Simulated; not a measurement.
**BLYP/def2-SVP run of C3H8O2 (1,3-propanediol)**

Aim: the electronic atomisation energy of C3H8O2 (1,3-propanediol) at BLYP/def2-SVP, from 4 runs. 

The calculation is run with an electronic-structure code.

30 further runs of the same task are left out: 30 set aside as unsound or not needed. Runs told in other sessions of the task aren't counted.

## 1. The structure to begin with

C3H8O2: 13 atoms, total charge 0, spin state singlet. As SMILES, `OCCCO`. The shape is that of a PBE0-D4/def2-TZVP optimisation. This is one conformer, not always the lowest.

Bond lengths: O1–C2 1.414 Å, C2–C3 1.517 Å, C3–C4 1.517 Å, C4–O5 1.413 Å, O1–H6 0.961 Å, C2–H7 1.098 Å, C2–H8 1.094 Å, C3–H9 1.095 Å, C3–H10 1.099 Å, C4–H11 1.097 Å, C4–H12 1.094 Å, O5–H13 0.960 Å. Some angles: O1–C2–C3 113.3°, C2–C3–C4 113.0°, C3–C4–O5 112.8°, O1–C2–H7 110.9°, O1–C2–H8 105.5°, C3–C2–H7 109.9°, C3–C2–H8 110.0°, C2–O1–H6 108.2°, C2–C3–H9 109.3°, C2–C3–H10 109.2°.

## 2. A single-point energy at BLYP/def2-SVP

molecule.yaml

```yaml
basis:
  gaussian:
    orbitals: def2-SVP
crystal:
  periodic: [false, false, false]
  atoms:
    - symbol: O
      position_ang: [-1.700630, -0.003470, 1.174870]
    - symbol: C
      position_ang: [-0.319630, -0.261510, 1.337730]
    - symbol: C
      position_ang: [0.526130, 0.253050, 0.188020]
    - symbol: C
      position_ang: [0.198030, -0.412790, -1.135130]
    - symbol: O
      position_ang: [1.011020, 0.045840, -2.196220]
    - symbol: H
      position_ang: [-1.833810, 0.947480, 1.200030]
    - symbol: H
      position_ang: [0.046680, 0.152680, 2.286240]
    - symbol: H
      position_ang: [-0.231950, -1.349500, 1.408190]
    - symbol: H
      position_ang: [1.584880, 0.091560, 0.416950]
    - symbol: H
      position_ang: [0.389740, 1.340160, 0.097900]
    - symbol: H
      position_ang: [-0.866850, -0.287680, -1.364810]
    - symbol: H
      position_ang: [0.386640, -1.487450, -1.061070]
    - symbol: H
      position_ang: [0.809710, 0.971640, -2.352680]
total_charge: 0
hamiltonian:
  xc: {name: BLYP}
accuracy: high
output:
  orbitals: {seedname: orbitals}
```

Run with:

```console
$ dft run molecule.yaml --threads 1 --pin off --max-ram 3480MiB --events-out events.jsonl --progress --plain --runs-dir runs
```

What it wrote:

```text
Warning: RAYON_NUM_THREADS=1 ignored (pool sized by the plan → 1); use --threads N
Functional definition: BLYP
  name "BLYP"
  parameter beta = 0.0042
  parameter a = 0.04918
  parameter b = 0.132
  parameter c = 0.2533
  parameter d = 0.349
  exchange = b88_x(beta = beta)
  correlation = lyp_c(a = a, b = b, c = c, d = d)
2729 factors; integrals over basis functions are off by at most 3.7e-9 eV
mean field evaluation 1: about -7314.2247 eV, gradient 7.5e1 eV
mean field evaluation 2: about -7294.3314 eV, gradient 1.2e2 eV
mean field evaluation 4: about -7326.5110 eV, gradient 8.2e0 eV
mean field evaluation 8: about -7326.6291 eV, gradient 7.6e-2 eV
mean field evaluation 16: about -7326.6292 eV, gradient 5.0e-6 eV
mean field -7326.62915438 eV, -269.2486552558 hartree, gradient 9.1e-8 eV, S^2 0.000000; 0 other end points of the search recorded, 0 dependent functions left out
reference -7326.62921360 eV, -269.2486574323 hartree; 21, 21 occupied and 89, 89 virtual orbitals, 2729 factors
Total energy: -7326.62921360 eV, -269.2486574323 hartree
```

It took 9.9 s on 1 thread of Arm Neoverse V1, shared host; peak memory 0.35 GiB.

## 3. The C atom at the same level

run.yaml

```yaml
crystal:
  periodic: [false, false, false]
  atoms:
    - symbol: C
      position_ang: [0.000000, 0.000000, 0.000000]
basis:
  gaussian:
    orbitals: def2-SVP
magnetization:
  spin_polarized: true
  initial_magnetization: 2
hamiltonian:
  xc: {name: BLYP}
accuracy: high
```

Run with:

```console
$ dft run run.yaml --threads 1 --pin off --max-ram 3480MiB --events-out events.jsonl --progress --plain --runs-dir runs
```

What it wrote, cut to the lines that bear on the results:

```text
Warning: RAYON_NUM_THREADS=1 ignored (pool sized by the plan → 1); use --threads N
[... 9 set-up lines as earlier in the session ...]
95 factors; integrals over basis functions are off by at most 1.9e-9 eV
mean field evaluation 1: about -1028.4311 eV, gradient 5.0e0 eV
mean field evaluation 2: about -1028.5374 eV, gradient 3.1e0 eV
mean field evaluation 4: about -1028.6092 eV, gradient 2.2e-1 eV
mean field evaluation 8: about -1028.6094 eV, gradient 1.9e-5 eV
mean field evaluation 16: about -1028.6094 eV, gradient 5.2e-2 eV
mean field evaluation 32: about -1028.6095 eV, gradient 5.2e-2 eV
mean field -1028.60939123 eV, -37.8006979111 hartree, gradient 8.7e-8 eV, S^2 2.002222; 8 other end points of the search recorded, 0 dependent functions left out
reference -1028.60941866 eV, -37.8006989194 hartree; 4, 2 occupied and 10, 12 virtual orbitals, 95 factors
Total energy: -1028.60941866 eV, -37.8006989194 hartree
```

It took 0.83 s on 1 thread of Arm Neoverse V1, shared host.

## 4. The H atom

in.yaml

```yaml
crystal:
  periodic: [false, false, false]
  atoms:
    - {symbol: H, position_ang: [0.000000, 0.000000, 0.000000]}
basis:
  gaussian:
    orbitals: def2-SVP
magnetization:
  spin_polarized: true
  initial_magnetization: 1
hamiltonian:
  xc: {name: BLYP}
accuracy: high
```

Run the same way, it converges to -0.49640 Eh (log not shown).

## 5. The O atom, same level

in.yaml

```yaml
basis:
  gaussian:
    orbitals: def2-SVP
crystal:
  periodic: [false, false, false]
  atoms:
    - symbol: O
      position_ang: [0.000000, 0.000000, 0.000000]
magnetization:
  spin_polarized: true
  initial_magnetization: 2
hamiltonian:
  xc: {name: BLYP}
accuracy: high
```

Run the same way, it converges to -74.98782 Eh (log not shown).

## 6. What came out

At BLYP/def2-SVP:

| quantity | value |
| --- | --- |
| molecule: total energy | -269.24866 Eh |
| molecule: HOMO energy | -5.45 eV |
| molecule: LUMO energy | 0.58 eV |
| molecule: HOMO–LUMO gap | 6.03 eV |
| C atom: total energy | -37.80070 Eh |
| C atom: ⟨S²⟩ | 2.002 |
| H atom: total energy | -0.49640 Eh |
| H atom: ⟨S²⟩ | 0.750 |
| O atom: total energy | -74.98782 Eh |
| O atom: ⟨S²⟩ | 2.002 |
| electronic atomisation energy | 51.693 eV |

In words: Taking the molecule apart into free atoms costs 51.69 eV (4988 kJ/mol), before zero-point energy and without spin-orbit coupling.
